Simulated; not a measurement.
# AlTe2: one candidate of a structure search

Aim: relax a trial structure of AlTe2 and see where it ends.

Program: an electronic-structure code. Level of theory: DFT PBE, scalar-relativistic, plane waves, PAW. These are calculated values, not measurements.

### Step 1. The structure to begin with

It takes space group P4/mmm (No. 123, tetragonal). Conventional cell: a = 4.435 Å, b = 4.435 Å, c = 3.046 Å, α = 90.00°, β = 90.00°, γ = 90.00°. Al (site symmetry 4/mmm) has 8 Te at 2.69 Å and 2 Al at 3.05 Å as nearest neighbours. Te (site symmetry mmm) is surrounded by 4 Al at 2.69 Å and 6 Te at 3.05 to 3.14 Å.

As a file:

```cif
data_structure
_symmetry_space_group_name_H-M 'P4/mmm'
_symmetry_Int_Tables_number 123
_cell_length_a 4.4347
_cell_length_b 4.4347
_cell_length_c 3.0459
_cell_angle_alpha 90.000
_cell_angle_beta 90.000
_cell_angle_gamma 90.000
_cell_volume 59.90
loop_
_atom_site_label
_atom_site_type_symbol
_atom_site_symmetry_multiplicity
_atom_site_Wyckoff_symbol
_atom_site_fract_x
_atom_site_fract_y
_atom_site_fract_z
_atom_site_occupancy
Al1 Al 1 d 0.50000 0.50000 0.50000 1
Te1 Te 2 f 0.00000 0.50000 0.00000 1
```

A structure generator made this guess: Al between sheets of the Te type, stage 1 (P4/mmm, No. 123). Its size is a rough estimate.

### Step 2. A first look at the guess

Input file input.yaml:

```yaml
crystal:
  lattice:
    - [4.43474321, 0.0, 0.0]
    - [0.0, 4.43474321, 0.0]
    - [0.0, 0.0, 3.0458911]
  atoms:
    - { symbol: Al, position: [0.5, 0.5, 0.5] }
    - { symbol: Te, position: [0.0, 0.5, 0.0] }
    - { symbol: Te, position: [0.5, 0.0, 0.0] }
basis:
  ecutwfc: 420
kpoints:
  mp_grid: { grid: [4, 4, 6] }
hamiltonian:
  xc: pbe
scf:
  occupations: { method: gaussian, width: 0.1 }
  lower_state_search: "off"
output:
  forces: true
  stress: true
  eigenvalues: true
```

Started as:

```sh
$ dft run input.yaml --threads 1 --pin off --max-ram 2048MiB --backend cpu --events-out ev --progress --plain --runs-dir out
```

The log of the run, shortened:

```text
[...]
SCF converged after 6 iterations
Free energy (F): -14494.651898 eV
[...]
E sigma→0 (E₀):  -14494.647128 eV
Entropy (-TS):   -0.009541 eV (-3.180 meV/atom)
Fermi energy:    14.159859 eV
[...]
--- Forces (eV/Å), atoms counted from 1 ---
  atom   1  Al     0.00000000    -0.00000000     0.00000000
  atom   2  Te     0.00000000     0.00000000     0.00000000
  atom   3  Te     0.00000000     0.00000000     0.00000000
[...]
--- Stress (GPa, compression-positive) ---
       34.493889       0.000000       0.000000
        0.000000      34.493889       0.000000
        0.000000       0.000000      42.354789
  P = ⅓ Tr σ = 37.1142 GPa (371.142 kbar)
--- Band table (eV; the first three rows and the last of 24) ---
  k-point 0: bands = ["-23.5472", "-23.5165", "-23.5031", "-23.4753", "-23.4751", "-23.4751", "-23.4313", "-23.4190", "-23.4190", "-23.3966", "-1.8212", "2.7354", "7.0307", "7.0307", "11.2272", "13.6186", "13.6186", "13.9056", "17.5231", "17.8982", "18.0185", "18.8690"]
[...]
```

Wall time 2.1 s (1 thread of Intel Xeon Platinum 8375C at 2.90GHz (Ice Lake), shared host); peak memory 0.39 GiB.

Read-out: pressure 37.1 GPa, largest force 0.00 eV/Å, gap on this mesh none (metal). A cheap, loose relaxation comes first.

### Step 3. Coarse relaxation

input.yaml: that of step 2 with these lines changed.

```diff
@@ -22 +22,6 @@
   eigenvalues: true
+relax:
+  adjacent_minimum: "off"
+  f_tol: 0.04
+  max_steps: 70
+  cell: { stress_tol: 0.4 }
```

Started as:

```sh
$ dft run input.yaml --threads 1 --pin off --max-ram 2048MiB --backend cpu --events-out ev --progress --plain --runs-dir out
```

The log of the run:

```text
Warning: RAYON_NUM_THREADS=1 ignored (pool sized by the plan → 1); use --threads N
Engine: dft, x86_64-unknown-linux-gnu
Pseudopotentials: kind: paw
Pseudopotential: Al, paw, valence charge 3, recommended cutoff 420 eV (normal), Al.paw
Pseudopotential: Te, paw, valence charge 16, recommended cutoff 420 eV (normal), Te.paw
Functional definition: PBE
  parameter kappa = 0.804
  parameter beta = 0.06672455060314922
  exchange = pbe_x(kappa = kappa, mu = beta*pi^2/3)
  correlation = pbe_c(beta = beta)
Crystal: 3 atoms, lattice volume = 59.903 Å³
Basis set: ecut = 420 eV, 1171 PW (Γ), exchange–correlation on 60×60×48 points (8 copies of the dense FFT grid, shifted against one another)
Bands: 22, of which v1, the nominal top of the filled ones, is band 18 counted from 1 (17 counted from 0)
Symmetry: 16 space group operations
Space group: P4/mmm (ITA 123), of the structure as read, at distance tolerance 3.9e-5 Å
k-points: 24 of 96
Non-local potential: Al, projectors of the file, l = 0: 2, l = 1: 2, l = 2: 1
Non-local potential: Te, projectors of the file, l = 0: 2, l = 1: 2, l = 2: 2, l = 3: 2
PAW form: soft (Blöchl's): semilocal exchange-correlation on the pseudo side does not see the compensation charge
PAW one-centre angular grid: Al, 110 points (default); XC on 64 Gauss nodes
PAW one-centre angular grid: Te, 590 points (default); XC on 64 Gauss nodes
Initial density: superposition of atomic densities (neutral atoms: chi_scale 0, normalization atom), corrected by the library's trained network
Initial wavefunctions: pseudopotential atomic-orbital guess
Functional: x = pbe(κ = 0.804, μ = 0.2195149727645171), c = pbe(β = 0.06672455060314922)
SCF iter   1: F=—  HF=-14494.652913 eV  |F-HF|=—  |Δ(HF+E_count)|=         —  Δρ=2.95e-3  dr2=6.12e-3  ethr=1.77e-3  ⟨swp⟩=6.2  Hψ=2540  notcnv=0
preconditioner: auto → LDOS  [metal: Δε(μ)=0.034 eV  Ē_g=9.815 eV  σ=0.100 eV  W_gap=0.19  n_scr=10 (ndim 8)  ℏωp=18.6 eV  f_vac=0.012  D(μ)=2.17/eV (n_scr^D=18)  β→1.0]
SCF iter   2: F=—  HF=-14494.652129 eV  |F-HF|=—  |Δ(HF+E_count)|=   7.83e-4  Δρ=1.01e-3  dr2=7.28e-4  ethr=1.75e-5  ⟨swp⟩=2.1  Hψ=1107  notcnv=0
preconditioner: auto → Kerker (q_TF=auto, 2.495 Å⁻¹)  [metal: Δε(μ)=0.063 eV  Ē_g=9.821 eV  σ=0.100 eV  W_gap=0.34  n_scr=10 (ndim 8)  ℏωp=18.6 eV  f_vac=0.008  D(μ)=1.93/eV (n_scr^D=10)  β→0.5]
SCF iter   3: F=—  HF=-14494.651971 eV  |F-HF|=—  |Δ(HF+E_count)|=   1.59e-4  Δρ=3.37e-4  dr2=1.03e-4  ethr=2.08e-6  ⟨swp⟩=2.0  Hψ=931  notcnv=0
SCF iter   4: F=—  HF=-14494.651993 eV  |F-HF|=—  |Δ(HF+E_count)|=   2.27e-5  Δρ=1.62e-4  dr2=3.08e-5  ethr=2.94e-7  ⟨swp⟩=2.0  Hψ=599  notcnv=0
SCF iter   5: F=—  HF=-14494.651897 eV  |F-HF|=—  |Δ(HF+E_count)|=   9.62e-5  Δρ=5.25e-5  dr2=4.29e-6  ethr=8.81e-8  ⟨swp⟩=2.0  Hψ=691  notcnv=0
SCF iter   6: F=-14494.651898 eV  HF=-14494.651898 eV  |F-HF|=1.47e-8  |Δ(HF+E_count)|=   1.37e-6  Δρ=1.21e-5  dr2=8.86e-8  ethr=2.86e-10  ⟨swp⟩=5.3  Hψ=2408  notcnv=0
SCF 1 converged in 6 iterations: F = -14494.651898 eV  dr2 = 8.86e-8
relax step   1: F+E_penalty+E_count = -14494.65189848 eV  Δ(F+E_penalty+E_count) = +0.000e0 eV  max|allowed force component| = 9.992e-30 eV/Å  Δτ_max = 0.0000 Å  P = +37.114 GPa  Ω = 59.903 Å³  (6 SCF iters, dr2 threshold 1.00e-7 eV, accepted)
Crystal: 3 atoms, lattice volume = 67.968 Å³
Basis set: ecut = 420 eV, 1339 PW (Γ), exchange–correlation on 60×60×48 points (8 copies of the dense FFT grid, shifted against one another)
Initial density: handed on by an earlier stage of this run
Initial wavefunctions: those handed on with the density
iter 1 solved again at ethr=3.14e-4 eV; its pass at ethr=3.10e-3 eV (dr2=1.10e-1 eV) is discarded
SCF iter   1: F=—  HF=-14496.066537 eV  |F-HF|=—  |Δ(HF+E_count)|=         —  Δρ=7.33e-3  dr2=1.11e-1  ethr=3.14e-4  ⟨swp⟩=1.0  Hψ=3249  notcnv=0
preconditioner: auto → LDOS  [metal: Δε(μ)=0.018 eV  Ē_g=9.232 eV  σ=0.100 eV  W_gap=0.10  n_scr=18 (ndim 8)  ℏωp=17.4 eV  f_vac=0.020  D(μ)=1.77/eV (n_scr^D=10)  β→1.0]
SCF iter   2: F=—  HF=-14496.032449 eV  |F-HF|=—  |Δ(HF+E_count)|=   3.41e-2  Δρ=2.44e-3  dr2=3.73e-3  ethr=3.14e-4  ⟨swp⟩=2.1  Hψ=789  notcnv=0
SCF iter   3: F=—  HF=-14496.032220 eV  |F-HF|=—  |Δ(HF+E_count)|=   2.29e-4  Δρ=3.99e-4  dr2=2.21e-4  ethr=1.07e-5  ⟨swp⟩=2.0  Hψ=817  notcnv=0
SCF iter   4: F=—  HF=-14496.032092 eV  |F-HF|=—  |Δ(HF+E_count)|=   1.28e-4  Δρ=1.12e-4  dr2=1.60e-5  ethr=6.32e-7  ⟨swp⟩=2.2  Hψ=728  notcnv=0
SCF iter   5: F=—  HF=-14496.032088 eV  |F-HF|=—  |Δ(HF+E_count)|=   4.31e-6  Δρ=2.75e-5  dr2=1.21e-6  ethr=4.58e-8  ⟨swp⟩=2.4  Hψ=897  notcnv=0
SCF iter   6: F=-14496.032088 eV  HF=-14496.032088 eV  |F-HF|=7.62e-10  |Δ(HF+E_count)|=   1.73e-8  Δρ=5.89e-6  dr2=2.82e-8  ethr=8.57e-10  ⟨swp⟩=7.2  Hψ=2441  notcnv=0
SCF 2 converged in 6 iterations: F = -14496.032088 eV  dr2 = 2.82e-8
relax step   2: F+E_penalty+E_count = -14496.03208773 eV  Δ(F+E_penalty+E_count) = -1.380e0 eV  max|allowed force component| = 8.086e-30 eV/Å  Δτ_max = 0.0000 Å  P = +18.632 GPa  Ω = 67.968 Å³  energy of the carried Pulay correction = -2.493e-3 eV  (6 SCF iters, dr2 threshold 3.00e-7 eV, accepted)
Crystal: 3 atoms, lattice volume = 73.820 Å³
Basis set: ecut = 420 eV, 1459 PW (Γ), exchange–correlation on 60×60×48 points (8 copies of the dense FFT grid, shifted against one another)
iter 1 solved again at ethr=6.67e-5 eV; its pass at ethr=3.10e-3 eV (dr2=2.34e-2 eV) is discarded
SCF iter   1: F=—  HF=-14496.612709 eV  |F-HF|=—  |Δ(HF+E_count)|=         —  Δρ=3.12e-3  dr2=2.38e-2  ethr=6.67e-5  ⟨swp⟩=1.3  Hψ=3048  notcnv=0
preconditioner: auto → LDOS  [insulator: Δε(μ)=0.108 eV  Ē_g=8.834 eV  σ=0.100 eV  W_gap=0.50  n_scr=18 (ndim 8)  ℏωp=16.7 eV  f_vac=0.027  D(μ)=0.97/eV (n_scr^D=4)  ε∞_Penn≈4.6  β→1.0]
SCF iter   2: F=—  HF=-14496.607434 eV  |F-HF|=—  |Δ(HF+E_count)|=   5.28e-3  Δρ=2.17e-3  dr2=9.35e-3  ethr=6.67e-5  ⟨swp⟩=2.0  Hψ=790  notcnv=0
SCF iter   3: F=—  HF=-14496.604775 eV  |F-HF|=—  |Δ(HF+E_count)|=   2.66e-3  Δρ=2.28e-4  dr2=7.13e-5  ethr=2.67e-5  ⟨swp⟩=2.0  Hψ=677  notcnv=0
SCF iter   4: F=—  HF=-14496.604680 eV  |F-HF|=—  |Δ(HF+E_count)|=   9.50e-5  Δρ=4.74e-5  dr2=1.62e-6  ethr=2.04e-7  ⟨swp⟩=2.0  Hψ=752  notcnv=0
SCF iter   5: F=-14496.604679 eV  HF=-14496.604679 eV  |F-HF|=6.91e-10  |Δ(HF+E_count)|=   1.71e-7  Δρ=1.19e-5  dr2=6.75e-8  ethr=8.57e-10  ⟨swp⟩=7.4  Hψ=2667  notcnv=0
SCF 3 converged in 5 iterations: F = -14496.604679 eV  dr2 = 6.75e-8
relax step   3: F+E_penalty+E_count = -14496.60467948 eV  Δ(F+E_penalty+E_count) = -5.726e-1 eV  max|allowed force component| = 5.325e-30 eV/Å  Δτ_max = 0.0000 Å  P = +9.864 GPa  Ω = 73.820 Å³  energy of the carried Pulay correction = -4.089e-3 eV  (5 SCF iters, dr2 threshold 3.00e-7 eV, accepted)
[... from here on, the SCF cycles and remarks between the steps are left out ...]
relax step   4: F+E_penalty+E_count = -14496.88380469 eV  Δ(F+E_penalty+E_count) = -2.791e-1 eV  max|allowed force component| = 6.574e-30 eV/Å  Δτ_max = 0.0000 Å  P = +3.725 GPa  Ω = 79.694 Å³  energy of the carried Pulay correction = -5.552e-3 eV  (5 SCF iters, dr2 threshold 3.00e-7 eV, accepted)
relax step   5: F+E_penalty+E_count = -14496.98225280 eV  Δ(F+E_penalty+E_count) = -9.845e-2 eV  max|allowed force component| = 6.574e-30 eV/Å  Δτ_max = 0.0000 Å  P = +0.450 GPa  Ω = 83.552 Å³  energy of the carried Pulay correction = -6.417e-3 eV  (6 SCF iters, dr2 threshold 3.00e-7 eV, accepted)
relax step   6: F+E_penalty+E_count = -14497.01281574 eV  Δ(F+E_penalty+E_count) = -3.056e-2 eV  max|allowed force component| = 6.508e-30 eV/Å  Δτ_max = 0.0000 Å  P = -0.619 GPa  Ω = 84.559 Å³  energy of the carried Pulay correction = -6.572e-3 eV  (4 SCF iters, dr2 threshold 3.00e-7 eV, accepted)
relax step   7: F+E_penalty+E_count = -14497.01968489 eV  Δ(F+E_penalty+E_count) = -6.869e-3 eV  max|allowed force component| = 2.136e-30 eV/Å  Δτ_max = 0.0000 Å  P = -0.155 GPa  Ω = 84.025 Å³  energy of the carried Pulay correction = -6.476e-3 eV  (4 SCF iters, dr2 threshold 3.00e-7 eV, accepted)
relax step   8: F+E_penalty+E_count = -14497.08219889 eV  Δ(F+E_penalty+E_count) = -6.251e-2 eV  max|allowed force component| = 2.104e-30 eV/Å  Δτ_max = 0.0000 Å  P = +0.995 GPa  Ω = 84.025 Å³  stress off target by 2.74e0 GPa  SCF on the basis re-selected at this cell (its energy is not comparable with the rows above)  (5 SCF iters)
relax step   9: F+E_penalty+E_count = -14497.09740754 eV  Δ(F+E_penalty+E_count) = -1.521e-2 eV  max|allowed force component| = 2.104e-30 eV/Å  Δτ_max = 0.0000 Å  P = +0.549 GPa  Ω = 85.053 Å³  energy of the carried Pulay correction = -1.774e-4 eV  (4 SCF iters, dr2 threshold 3.00e-7 eV, accepted)
relax step  10: F+E_penalty+E_count = -14497.10146153 eV  Δ(F+E_penalty+E_count) = -4.054e-3 eV  max|allowed force component| = 6.771e-30 eV/Å  Δτ_max = 0.0000 Å  P = +0.131 GPa  Ω = 85.982 Å³  energy of the carried Pulay correction = -3.494e-4 eV  (4 SCF iters, dr2 threshold 3.00e-7 eV, accepted)
relax step  11: F+E_penalty+E_count = -14497.10257039 eV  Δ(F+E_penalty+E_count) = -1.109e-3 eV  max|allowed force component| = 2.169e-30 eV/Å  Δτ_max = 0.0000 Å  P = -0.056 GPa  Ω = 86.478 Å³  energy of the carried Pulay correction = -4.433e-4 eV  (4 SCF iters, dr2 threshold 3.00e-7 eV, accepted)
relax step  12: F+E_penalty+E_count = -14497.10346630 eV  Δ(F+E_penalty+E_count) = -8.959e-4 eV  max|allowed force component| = 4.733e-30 eV/Å  Δτ_max = 0.0000 Å  P = -0.069 GPa  Ω = 86.692 Å³  energy of the carried Pulay correction = -4.810e-4 eV  (6 SCF iters, accepted)
Basis set: ecut = 420 eV, 1669 PW (Γ), exchange–correlation on 64×64×54 points (8 copies of the dense FFT grid, shifted against one another)
iter 1 solved again at ethr=3.28e-7 eV; its pass at ethr=3.10e-3 eV (dr2=1.15e-4 eV) is discarded
SCF iter   1: F=—  HF=-14497.103387 eV  |F-HF|=—  |Δ(HF+E_count)|=         —  Δρ=2.00e-4  dr2=8.65e-7  ethr=3.28e-7  ⟨swp⟩=3.1  Hψ=3930  notcnv=0
preconditioner: auto → LDOS  [metal: Δε(μ)=0.062 eV  Ē_g=8.106 eV  σ=0.100 eV  W_gap=0.32  n_scr=18 (ndim 8)  ℏωp=15.4 eV  f_vac=0.040  D(μ)=1.74/eV (n_scr^D=10)  β→1.0]
SCF iter   2: F=—  HF=-14497.103958 eV  |F-HF|=—  |Δ(HF+E_count)|=   5.72e-4  Δρ=7.66e-6  dr2=5.17e-8  ethr=2.47e-9  ⟨swp⟩=2.0  Hψ=946  notcnv=0
SCF iter   3: F=—  HF=-14497.103958 eV  |F-HF|=—  |Δ(HF+E_count)|=   4.37e-8  Δρ=2.91e-6  dr2=7.66e-9  ethr=1.48e-10  ⟨swp⟩=2.0  Hψ=945  notcnv=0
SCF iter   4: F=-14497.103958 eV  HF=-14497.103958 eV  |F-HF|=7.17e-10  |Δ(HF+E_count)|=   2.55e-8  Δρ=3.48e-7  dr2=1.24e-10  ethr=5.49e-12  ⟨swp⟩=6.4  Hψ=2111  notcnv=0
SCF 13 converged in 4 iterations: F = -14497.103958 eV  dr2 = 1.24e-10
relax step  13: F+E_penalty+E_count = -14497.10395834 eV  Δ(F+E_penalty+E_count) = -4.920e-4 eV  max|allowed force component| = 4.404e-30 eV/Å  Δτ_max = 0.0000 Å  P = -0.073 GPa  Ω = 86.692 Å³  stress off target by 1.16e-1 GPa  SCF on the basis re-selected at this cell (its energy is not comparable with the rows above)  (4 SCF iters)
basis re-selected at this cell: Δ(F+E_penalty+E_count) = -4.920e-4 eV, ΔP = -0.004 GPa vs the last step (what re-selecting the basis moved, of the pressure what is left beyond the Pulay correction that the steps carried, after the strain that the cell walked since its last selection, with what the two solves' SCF thresholds leave and, on support functions, any second-order correction that the steps lacked; it is no measure of the basis error at this ecutwfc). The dense FFT grid was sized anew with the basis: this SCF ran on 32×32×27 points, the steps before it on 32×32×25, so part of this shift can come from that change (see relax.cell in the input reference). This SCF's stress stands 1.16e-1 GPa from its target on what of the cell is left free (relax.cell.stress_tol is 4.00e-1 GPa) and its largest allowed force component is 4.40e-30 eV/Å (relax.f_tol is 4.00e-2 eV/Å): within both
SCF converged after 4 iterations
Free energy (F): -14497.103958 eV
Harris-Foulkes:  -14497.103958 eV  (|F-HF|=7.17e-10)
Internal energy: -14497.095262 eV  (E = F + TS)
E sigma→0 (E₀):  -14497.099610 eV
Entropy (-TS):   -0.008696 eV (-2.899 meV/atom)
Fermi energy:    8.354253 eV
--- Per-component energies (eV) ---
  E_band       = -528.117572
  E_kinetic    = 380.913006
  E_local      = -2767.366976  (includes V_loc(G=0)·N_el)
  E_nonlocal   = -610.465522
  E_hartree    = 1733.334479
  E_xc         = -287.077989
  E_vxc        = -235.551881  (∫ρ·V_xc dr)
  E_paw        = -9791.033872  (= ΣΔE_a)
  E_vpaw       = -762.315262  (= ΣTr[D̂ρ^β])
  E_aug_tail   = -0.000434  (compensation charges beyond the density's cutoff)
  E_ewald      = -3155.397955
  E_smearing   = -0.008696  (= −TS)
  E_closure    = 0.000000  (closes the sum)
  Σ components = -14497.103958   (vs F -14497.103958, Δ=0.00e0)
--- Forces (eV/Å), atoms counted from 1 ---
  atom   1  Al    -0.00000000    -0.00000000    -0.00000000
  atom   2  Te     0.00000000     0.00000000     0.00000000
  atom   3  Te     0.00000000     0.00000000    -0.00000000
  max |Σ_I F_I| component: 5.13e-30 eV/Å
--- Stress (GPa, compression-positive) ---
       -0.115940      -0.000000      -0.000000
       -0.000000      -0.115940       0.000000
       -0.000000       0.000000       0.012252
  P = ⅓ Tr σ = -0.0732 GPa (-0.732 kbar)
--- Band table (eV; the first three rows and the last of 24) ---
  k-point 0: bands = ["-28.7855", "-28.7750", "-28.7546", "-28.7282", "-28.7152", "-28.7152", "-28.6882", "-28.6835", "-28.6835", "-28.6681", "-4.7576", "-1.4977", "3.7254", "3.7254", "5.8432", "5.9563", "8.8588", "8.8588", "9.1129", "10.3943", "13.3874", "13.8915"]
  k-point 1: bands = ["-28.7855", "-28.7749", "-28.7545", "-28.7282", "-28.7155", "-28.7155", "-28.6869", "-28.6838", "-28.6838", "-28.6668", "-4.6019", "-1.3768", "3.9061", "3.9061", "3.9283", "7.1642", "8.0962", "8.9727", "8.9727", "11.7690", "12.0419", "12.0419"]
  k-point 2: bands = ["-28.7854", "-28.7747", "-28.7544", "-28.7281", "-28.7163", "-28.7163", "-28.6844", "-28.6844", "-28.6843", "-28.6642", "-4.2367", "-1.1055", "2.1993", "4.3441", "4.3441", "6.6329", "8.1299", "9.2089", "9.2089", "10.1466", "10.1466", "11.2733"]
  k-point 23: bands = ["-28.7660", "-28.7660", "-28.7578", "-28.7578", "-28.7219", "-28.7102", "-28.6908", "-28.6800", "-28.6698", "-28.6698", "-2.4657", "-2.4657", "2.1785", "3.9603", "4.0450", "4.0450", "4.3354", "10.3478", "10.4492", "11.0288", "15.2041", "15.3136"]
--- Relaxed structure (11 steps of the walk, 11 accepted, 2 SCFs on fresh bases) ---
  F+E_penalty+E_count = -14497.10395834 eV   max|allowed force component| = 4.404e-30 eV/Å   (the final SCF, on the basis selected at the relaxed cell)
  cell:  # Å, volume = 86.6923 Å³
    - [4.713229190206808, 2.5648563943205293e-33, 0.0]
    - [2.5648563943205293e-33, 4.713229190206808, 0.0]
    - [0.0, 0.0, 3.9025045418915933]
  atoms:
    - { symbol: Al, position: [0.5, 0.5, 0.5000000000000001] }
    - { symbol: Te, position: [-4.7640981221051455e-36, 0.5, 0.0] }
    - { symbol: Te, position: [0.5, 3.392829523160536e-37, 0.0] }
```

Wall time 27 s (1 thread of Intel Xeon Platinum 8375C at 2.90GHz (Ice Lake), shared host); peak memory 0.42 GiB.

The steps of the relaxation:

| step | E - E(step 1) (eV/cell) | largest force component (eV/Å) | pressure (GPa) | volume (Å³) |
| --- | --- | --- | --- | --- |
| 1 | 0.0000 | 0.0000 | 37.11 | 59.90 |
| 2 | -1.3802 | 0.0000 | 18.63 | 67.97 |
| 3 | -1.9528 | 0.0000 | 9.86 | 73.82 |
| 4 | -2.2319 | 0.0000 | 3.72 | 79.69 |
| 5 | -2.3304 | 0.0000 | 0.45 | 83.55 |
| 6 | -2.3609 | 0.0000 | -0.62 | 84.56 |
| 7 | -2.3678 | 0.0000 | -0.16 | 84.03 |
| 8 | -2.4303 | 0.0000 | 1.00 | 84.03 |
| 9 | -2.4455 | 0.0000 | 0.55 | 85.05 |
| 10 | -2.4496 | 0.0000 | 0.13 | 85.98 |
| 11 | -2.4507 | 0.0000 | -0.06 | 86.48 |
| 12 | -2.4516 | 0.0000 | -0.07 | 86.69 |
| 13 | -2.4521 | 0.0000 | -0.07 | 86.69 |

Step 1 is the start. Steps 8, 13 each repeat the geometry before them on a plane-wave basis chosen anew, so the energy can jump there without any move.

|  | before | after | change |
| --- | --- | --- | --- |
| a (Å) | 4.435 | 4.713 | +6.3 % |
| b (Å) | 4.435 | 4.713 | +6.3 % |
| c (Å) | 3.046 | 3.903 | +28.1 % |
| volume (Å³/atom) | 19.97 | 28.90 | +44.7 % |
| shortest distance (Å) | 2.690 | 3.060 | +13.7 % |
| space group (0.01 Å) | P4/mmm | P4/mmm | same |

The run keeps the 16 symmetry operations of the start, so it could not have lowered the symmetry.

(Continued in part 2 of 2.)
